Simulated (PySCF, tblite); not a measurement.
# CH₁₁AsS₂Si₃: geometry, infrared bands and NMR shifts

What infrared bands and NMR shifts should CH₁₁AsS₂Si₃ (`C[Si@@H]([AsH2])S[SiH2]S[SiH3]`) show?

The runs use tblite 0.8.0 and PySCF 2.14.0, with density-fitted response routines of our own; the level of theory stands in each step. All values are computed, except where a source is named. Atoms are numbered from 0 throughout.

### 1 The molecule as given

18 atoms, charge 0, multiplicity 1; geometry from: force field or distance geometry start.

Bonds of the start (Å): C0–Si1 1.87, Si1–As2 2.34, Si1–S3 2.15, S3–Si4 2.15, Si4–S5 2.16, S5–Si6 2.15, C0–H7 1.11, C0–H8 1.11, C0–H9 1.11, Si1–H10 1.46, As2–H11 1.56, As2–H12 1.55, Si4–H13 1.46, Si4–H14 1.46, Si6–H15 1.46, Si6–H16 1.47, Si6–H17 1.48.

### 2 Relaxing the molecule with GFN2-xTB

The job: settings as JSON, then the geometry in Å.

```
{"job": {"kind": "relax", "xc": "GFN2-xTB", "basis": "xTB"}, "charge": 0, "multiplicity": 1}
C      2.079500     1.995500    -0.038500
Si     1.230800     0.354200    -0.303200
As     2.867900    -1.304700    -0.465300
S     -0.041300    -0.048200     1.380100
Si    -1.024700    -1.715600     0.438400
S     -2.247400    -1.036800    -1.210100
Si    -3.624700    -0.012000     0.077500
H      2.739800     2.218800    -0.896200
H      1.306200     2.789500     0.047400
H      2.669300     1.965300     0.897600
H      0.447400     0.406100    -1.536300
H      3.606800    -0.773000     0.796900
H      3.713500    -0.427900    -1.430800
H     -1.863400    -2.410100     1.411500
H     -0.025600    -2.658500    -0.067100
H     -4.711400     0.561500    -0.717000
H     -2.932900     1.071100     0.799700
H     -4.198400    -0.968700     1.049300
```

Run with:

```sh
> OMP_NUM_THREADS=1 python probes_run.py task.json out
```

The driver reads the jobs from task.json and runs them one after another.

The log of the run:

```text
step      E/eV     max force
  0    -595.81902    1.041
  1    -595.89422    0.612
  2    -595.95634    0.525
  3    -595.97698    0.413
  4    -596.00608    0.429
  5    -596.01938    0.295
  6    -596.03033    0.242
  7    -596.03529    0.162
  8    -596.04035    0.230
  9    -596.04581    0.231
 10    -596.05255    0.217
 11    -596.05934    0.231
 12    -596.06633    0.201
 13    -596.07318    0.231
 14    -596.07882    0.222
 15    -596.08334    0.176
 16    -596.08722    0.149
 17    -596.09028    0.150
 18    -596.09281    0.137
 19    -596.09489    0.110
 20    -596.09663    0.123
 21    -596.09848    0.121
 22    -596.10073    0.126
 23    -596.10305    0.145
 24    -596.10485    0.118
 25    -596.10597    0.075
 26    -596.10688    0.070
 27    -596.10804    0.085
 28    -596.10940    0.118
 29    -596.11050    0.093
 30    -596.11109    0.044
 31    -596.11141    0.041
 32    -596.11174    0.056
 33    -596.11226    0.064
 34    -596.11290    0.062
 35    -596.11348    0.053
 36    -596.11386    0.040
 37    -596.11412    0.035
 38    -596.11439    0.042
 39    -596.11473    0.049
 40    -596.11508    0.050
 41    -596.11539    0.048
 42    -596.11565    0.034
 43    -596.11590    0.038
 44    -596.11615    0.040
 45    -596.11635    0.034
 46    -596.11649    0.027
 47    -596.11658    0.020
 48    -596.11667    0.026
 49    -596.11679    0.030
 50    -596.11693    0.038
 51    -596.11708    0.039
 52    -596.11720    0.030
 53    -596.11731    0.024
 54    -596.11740    0.024
 55    -596.11747    0.024
 56    -596.11755    0.026
 57    -596.11766    0.037
 58    -596.11785    0.045
 59    -596.11813    0.046
 60    -596.11845    0.049
 61    -596.11869    0.039
 62    -596.11886    0.029
 63    -596.11907    0.037
 64    -596.11943    0.058
 65    -596.12004    0.081
 66    -596.12079    0.077
 67    -596.12135    0.046
 68    -596.12164    0.038
 69    -596.12187    0.043
 70    -596.12220    0.055
 71    -596.12269    0.077
 72    -596.12335    0.084
 73    -596.12402    0.073
 74    -596.12458    0.052
 75    -596.12504    0.050
 76    -596.12538    0.038
 77    -596.12562    0.037
 78    -596.12583    0.044
 79    -596.12607    0.040
 80    -596.12645    0.047
 81    -596.12690    0.050
 82    -596.12738    0.043
 83    -596.12786    0.050
 84    -596.12834    0.059
 85    -596.12886    0.055
 86    -596.12951    0.072
 87    -596.13041    0.073
 88    -596.13157    0.072
 89    -596.13129    0.080
 90    -596.13370    0.082
 91    -596.13448    0.058
 92    -596.13558    0.059
 93    -596.13594    0.060
 94    -596.13755    0.068
 95    -596.13838    0.071
 96    -596.14026    0.070
 97    -596.14105    0.057
 98    -596.14152    0.040
 99    -596.14171    0.035
100    -596.14191    0.038
101    -596.14213    0.040
102    -596.14237    0.040
103    -596.14257    0.031
104    -596.14271    0.034
105    -596.14281    0.028
106    -596.14292    0.025
107    -596.14304    0.029
108    -596.14317    0.025
109    -596.14333    0.034
110    -596.14351    0.040
111    -596.14370    0.041
112    -596.14388    0.036
113    -596.14405    0.027
114    -596.14420    0.025
115    -596.14433    0.024
116    -596.14445    0.027
117    -596.14456    0.025
118    -596.14470    0.023
119    -596.14490    0.026
120    -596.14515    0.030
121    -596.14542    0.038
122    -596.14565    0.039
123    -596.14584    0.027
124    -596.14600    0.022
125    -596.14614    0.019
126    -596.14624    0.025
127    -596.14635    0.029
128    -596.14647    0.035
129    -596.14662    0.032
130    -596.14676    0.019
131    -596.14686    0.019
132    -596.14694    0.019
133    -596.14703    0.021
134    -596.14714    0.020
135    -596.14729    0.030
136    -596.14748    0.037
137    -596.14772    0.037
138    -596.14803    0.041
139    -596.14833    0.030
140    -596.14852    0.026
141    -596.14860    0.037
142    -596.14872    0.028
143    -596.14884    0.019
144    -596.14903    0.022
145    -596.14913    0.026
146    -596.14926    0.036
147    -596.14944    0.040
148    -596.14970    0.035
149    -596.14991    0.036
150    -596.15003    0.024
151    -596.15014    0.026
152    -596.15029    0.029
153    -596.15052    0.047
154    -596.15082    0.052
155    -596.15112    0.044
156    -596.15136    0.044
157    -596.15157    0.040
158    -596.15195    0.054
159    -596.15240    0.053
160    -596.15280    0.039
161    -596.15309    0.058
162    -596.15327    0.082
163    -596.15368    0.060
164    -596.15413    0.045
165    -596.15485    0.039
166    -596.15521    0.055
167    -596.15554    0.044
168    -596.15578    0.037
169    -596.15602    0.030
170    -596.15618    0.023
171    -596.15637    0.027
172    -596.15646    0.030
173    -596.15660    0.031
174    -596.15674    0.034
175    -596.15693    0.034
176    -596.15718    0.039
177    -596.15744    0.041
178    -596.15772    0.040
179    -596.15806    0.051
180    -596.15843    0.056
181    -596.15859    0.068
182    -596.15891    0.037
183    -596.15907    0.034
184    -596.15943    0.047
185    -596.15969    0.053
186    -596.16009    0.043
187    -596.16042    0.036
188    -596.16069    0.032
189    -596.16091    0.030
190    -596.16113    0.031
191    -596.16131    0.023
192    -596.16143    0.023
193    -596.16152    0.023
194    -596.16162    0.024
195    -596.16174    0.025
196    -596.16185    0.022
197    -596.16194    0.027
198    -596.16202    0.024
199    -596.16209    0.021
200    -596.16216    0.018
201    -596.16222    0.017
202    -596.16227    0.021
203    -596.16233    0.023
204    -596.16240    0.020
205    -596.16249    0.020
206    -596.16259    0.021
207    -596.16272    0.030
208    -596.16292    0.039
209    -596.16320    0.043
210    -596.16353    0.048
211    -596.16383    0.041
212    -596.16411    0.044
213    -596.16438    0.053
214    -596.16472    0.062
215    -596.16515    0.065
216    -596.16570    0.053
217    -596.16602    0.046
218    -596.16640    0.043
219    -596.16666    0.030
220    -596.16680    0.033
221    -596.16687    0.034
222    -596.16694    0.020
223    -596.16701    0.013
224    -596.16705    0.011
225    -596.16707    0.008
```

Relaxation path: (not every step is listed)

```csv
step,energy from step 0 (eV),largest force (eV/Å)
0,0.0000,1.0412
1,-0.0752,0.6121
2,-0.1373,0.5251
3,-0.1580,0.4135
4,-0.1871,0.4289
5,-0.2004,0.2946
6,-0.2113,0.2422
7,-0.2163,0.1620
8,-0.2213,0.2300
29,-0.2915,0.0927
50,-0.2979,0.0383
71,-0.3037,0.0767
92,-0.3166,0.0594
113,-0.3250,0.0267
134,-0.3281,0.0204
155,-0.3321,0.0435
176,-0.3382,0.0390
197,-0.3429,0.0274
218,-0.3474,0.0429
220,-0.3478,0.0332
221,-0.3478,0.0336
222,-0.3479,0.0198
223,-0.3480,0.0127
224,-0.3480,0.0114
225,-0.3480,0.0083
```

Close pairs (by a distance rule), those that changed most:

```csv
bond,before (Å),after (Å),change (Å)
Si1–S3,2.148,2.201,+0.053
As2–H11,1.556,1.506,-0.051
As2–H12,1.554,1.505,-0.050
C0–Si1,1.867,1.903,+0.036
S3–Si4,2.153,2.123,-0.030
C0–H8,1.112,1.085,-0.026
Si6–H17,1.479,1.458,-0.022
C0–H9,1.107,1.087,-0.020
```

The final coordinates are the input of the step that follows.

### 3 Harmonic vibrations with GFN2-xTB

The job: settings as JSON, then the geometry in Å.

```
{"job": {"kind": "ir", "xc": "GFN2-xTB", "basis": "xTB"}, "charge": 0, "multiplicity": 1}
C      2.303591     1.981925     0.420084
Si     1.018895     0.712733    -0.179555
As     1.891663    -1.085228    -1.395643
S      0.029033     0.078344     1.680703
Si    -0.852894    -1.773315     1.133933
S     -1.811157    -1.676983    -0.791253
Si    -3.365956    -0.223517    -0.511849
H      2.762142     2.479090    -0.429979
H      1.858547     2.738248     1.058489
H      3.092082     1.494048     0.987975
H     -0.053804     1.411287    -0.909396
H      2.980685    -1.288888    -0.376095
H      2.803360    -0.141112    -2.131352
H     -1.832403    -2.045393     2.167203
H      0.156480    -2.801126     0.932507
H     -3.918549    -0.104396    -1.848750
H     -2.762562     1.013607    -0.034185
H     -4.307911    -0.763007     0.461004
```

The log of the run:

```text
mode    cm-1     km/mol
  1      19.8      0.07
  2      38.3      1.80
  3      50.8      5.05
  4      59.2      0.59
  5      68.8      1.33
  6      80.3      0.30
  7      95.1      3.86
  8      99.4      1.70
  9     128.2      2.14
 10     130.1      4.49
 11     156.2      2.48
 12     187.4      7.71
 13     321.4     18.35
 14     432.8     24.18
 15     448.5     21.17
 16     470.3    151.97
 17     500.5    137.51
 18     533.0     12.17
 19     535.6     97.57
 20     564.0     48.07
 21     572.6    135.61
 22     595.8      3.63
 23     626.8     92.38
 24     655.5     11.05
 25     680.6    175.90
 26     699.9    265.60
 27     735.0    140.95
 28     745.7    234.14
 29     749.3     86.93
 30     769.5    284.16
 31     782.4    212.08
 32     815.1    224.47
 33     823.4     90.55
 34    1004.0    176.53
 35    1356.0     16.59
 36    1465.1      1.74
 37    1466.0      2.14
 38    1889.3    605.88
 39    1899.8    620.23
 40    2150.4    273.69
 41    2306.7    226.91
 42    2313.6    130.73
 43    2320.0    203.94
 44    2367.1    137.40
 45    2373.3    274.80
 46    3023.4     17.11
 47    3033.9     16.19
 48    3048.5     13.19
```

The strongest bands and the atoms that carry them (share of the mass-weighted mode):

```csv
cm⁻¹,km/mol,atoms
700,265.6,"H14 29 %, H13 20 %, H10 13 %, H11 11 %"
746,234.1,"C0 32 %, Si1 29 %, H15 13 %"
770,284.2,"H16 35 %, H15 34 %, H17 22 %"
1889,605.9,"H11 85 %, H12 13 %"
1900,620.2,"H12 85 %, H11 14 %"
2150,273.7,H10 97 %
2307,226.9,"H17 80 %, H16 12 %"
2373,274.8,"H15 67 %, H13 30 %"
```

### 4 Shielding tensors: PBE0/pcSseg-1

The job, as its differences from that of step 3:

```diff
@@ -1,2 +1,2 @@
-{"job": {"kind": "ir", "xc": "GFN2-xTB", "basis": "xTB"}, "charge": 0, "multiplicity": 1}
+{"job": {"kind": "nmr", "xc": "PBE0", "basis": "pcSseg-1"}, "charge": 0, "multiplicity": 1}
 C      2.303591     1.981925     0.420084
```

Level: GIAO PBE0/pcSseg-1 NMR shielding, non-relativistic, gas phase.

The log of the run:

```text
coarse grid: 71576 points
cycle   1  E = -3944.2316746021  dE = -5.270e-01  |g| = 7.888e-01  |ddm| = 4.007e+00
cycle   2  E = -3944.2222547436  dE =  9.420e-03  |g| = 6.620e-01  |ddm| = 1.143e+00
cycle   3  E = -3944.2949363631  dE = -7.268e-02  |g| = 1.141e-01  |ddm| = 7.569e-01
cycle   4  E = -3944.2980884154  dE = -3.152e-03  |g| = 2.873e-02  |ddm| = 1.759e-01
cycle   5  E = -3944.2983363225  dE = -2.479e-04  |g| = 6.795e-03  |ddm| = 4.794e-02
cycle   6  E = -3944.2983501175  dE = -1.379e-05  |g| = 1.411e-03  |ddm| = 1.131e-02
cycle   7  E = -3944.2983506012  dE = -4.837e-07  |g| = 3.720e-04  |ddm| = 2.272e-03
final grid: 142648 points
cycle   8  E = -3944.2984320131  dE = -6.585e-08  |g| = 4.604e-04  |ddm| = 2.634e-03
cycle   9  E = -3944.2984319861  dE =  2.701e-08  |g| = 5.810e-04  |ddm| = 1.466e-03
cycle  10  E = -3944.2984320677  dE = -8.159e-08  |g| = 3.247e-05  |ddm| = 8.135e-04
cycle  11  E = -3944.2984320680  dE = -3.265e-10  |g| = 8.688e-06  |ddm| = 6.163e-05
converged SCF energy = -3944.2984320680

GIAO shielding tensors (ppm)
atom      isotropic    diamagn.    paramagn.     s11        s22        s33       span
  0 C      179.938     253.746     -73.808    169.782    177.230    192.802     23.020
  1 Si     342.076     880.764    -538.688    297.396    361.945    366.887     69.491
  2 As    1943.628    2879.539    -935.911   1801.159   1993.154   2036.569    235.410
  3 S      749.642    1062.282    -312.640    636.827    779.620    832.479    195.652
  4 Si     367.334     880.505    -513.171    294.904    401.227    405.872    110.968
  5 S      776.085    1061.507    -285.422    709.149    763.760    855.346    146.196
  6 Si     409.356     879.936    -470.580    372.417    403.593    452.058     79.641
  7 H       31.220      29.556       1.664     26.294     28.561     38.804     12.510
  8 H       30.877      30.685       0.192     25.312     28.729     38.589     13.276
  9 H       31.017      30.342       0.675     26.995     29.340     36.716      9.721
 10 H       26.268      31.335      -5.067     22.302     25.932     30.569      8.267
 11 H       29.819      30.603      -0.784     22.816     25.039     41.602     18.786
 12 H       29.801      30.097      -0.297     22.449     24.345     42.608     20.159
 13 H       26.261      29.751      -3.490     21.205     24.368     33.209     12.005
 14 H       26.138      30.381      -4.244     22.602     24.429     31.382      8.780
 15 H       27.156      28.988      -1.832     23.126     24.675     33.667     10.541
 16 H       26.883      30.276      -3.393     21.884     27.765     31.000      9.117
 17 H       27.067      28.604      -1.537     22.813     24.563     33.826     11.012
```

It took 53 s on 1 thread of Arm Neoverse V2, shared host; peak memory 1.1 GiB.

Shifts follow as δ = σ(reference) − σ, with reference shieldings (ppm) from runs at the same level and on the same kind of geometry: ¹H TMS 31.72, ¹³C TMS 186.9, ²⁹Si TMS 349.2, ³³S CS2 504, ⁷⁵As AsH3 1989. The references are single molecules in the gas phase. Shifts against hydride references such as AlH4− lie on their own scale. Atoms listed in one row are averaged.

```csv
atoms,environment,σ (ppm),δ (ppm)
C0,methyl carbon bonded to Si,179.9,7.0
H14,hydrogen on a silicon bonded to 2 S,26.14,5.58
H13,hydrogen on a silicon bonded to 2 S,26.26,5.46
H10,"hydrogen on a silicon bonded to C, As, S",26.27,5.45
"H15, H16, H17",hydrogen on a silicon bonded to S,27.04,4.68
"H11, H12",hydrogen on an arsenic bonded to Si,29.81,1.91
"H7, H8, H9",hydrogen on a methyl carbon bonded to Si,31.04,0.68
Si1,"silicon bonded to C, As, S, H",342.1,7.1
Si4,"silicon bonded to 2 S, 2 H",367.3,-18.2
Si6,"silicon bonded to S, 3 H",409.4,-60.2
As2,"arsenic bonded to Si, 2 H",1944,45
S3,sulfur bonded to 2 Si,750,-246
S5,sulfur bonded to 2 Si,776,-272
```

Charges from the same density, by scheme (e):

```csv
atoms,Mulliken,IAO,Hirshfeld,ESP fit
C0,-0.61,-0.70,-0.21,-0.85
Si1,0.64,0.64,0.28,0.59
As2,-0.31,-0.03,0.06,-0.18
S3,-0.51,-0.44,-0.18,-0.36
Si4,0.46,0.61,0.28,0.27
S5,-0.52,-0.43,-0.17,-0.38
Si6,0.47,0.55,0.30,0.44
```

Mayer bond orders: C0–Si1 0.96, Si1–As2 0.94, Si1–S3 0.89, S3–Si4 1.00, Si4–S5 0.96, S5–Si6 0.92.

### 5 Outcome

| quantity | value |
| --- | --- |
| strongest single infrared mode (GFN2-xTB) | 1900 cm⁻¹, 620 km/mol |
| zero-point energy (GFN2-xTB) | 66.0 kcal/mol |
| ¹³C shifts against TMS (PBE0/pcSseg-1) | 7.0 ppm |
| ¹H shifts against TMS (PBE0/pcSseg-1, means over atoms taken as alike) | 5.58, 5.46, 5.45, 4.68, 1.91, 0.68 ppm |
| ²⁹Si shifts against TMS (PBE0/pcSseg-1) | 7.1, -18.2, -60.2 ppm |
| ⁷⁵As shifts against AsH3 (PBE0/pcSseg-1) | 45 ppm |
| ³³S shifts against CS2 (PBE0/pcSseg-1) | -246, -272 ppm |

What this shows: The optimisation took 225 steps and gained 0.348 eV; among the close pairs (by a distance rule), Si1–S3 changed most, from 2.148 to 2.201 Å. All 48 modes are real, so the xTB geometry is a minimum. The strongest single mode, at 1900 cm⁻¹, moves mainly H12. Unscaled tight-binding wavenumbers are off by several per cent, some by more. Its intensities can rank the bands wrongly. At PBE0/pcSseg-1: The widest tensor belongs to As2: span 235 ppm, with a paramagnetic part of -936 ppm. Spin-orbit coupling is left out, which matters for shieldings and couplings at and beside the heavy atoms.
